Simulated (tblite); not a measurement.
# C2H5LiS: the cost of one run

Programs: tblite 0.8.0 and PySCF 2.14.0. All values are calculated, for the isolated system unless a continuum is named. Atoms count from 0, parts from 1.

## (1) Starting point

9 atoms, charge 0, multiplicity 1; geometry: rigid parts in contact. Parts: 1 = atoms 0–4, `[Li][CH3]`, charge 0; 2 = atoms 5–8, `C=S`, charge 0.

## (2) Docking the parts with GFN2-xTB

Job settings and geometry (Å):

```
{"job": {"kind": "dock", "xc": "GFN2-xTB", "basis": "xTB"}, "charge": 0, "multiplicity": 1, "parts": [{"atoms": "0-4", "charge": 0, "multiplicity": 1}, {"atoms": "5-8", "charge": 0, "multiplicity": 1}]}
C     -0.094224    -0.072523    -0.027224
Li     1.403036     1.035803     0.420913
H     -0.499347    -0.631831     0.821946
H     -0.940209     0.495328    -0.427797
H      0.130744    -0.826777    -0.787839
C      2.567313     3.015247     0.157177
S      4.131307     2.840105     0.473572
H      1.827087     3.023048     0.946687
H      2.202977     3.131085    -0.855351
```

Method: GFN2-xTB search for minima from random contacts, gas phase.

Run with:

```bash
> OMP_NUM_THREADS=1 python cluster_run.py task.json out
```

This one command runs all jobs of the session in turn.

Q: Estimate the wall time of this first job on 1 thread of Arm Neoverse V2, shared host.

About 7 s.
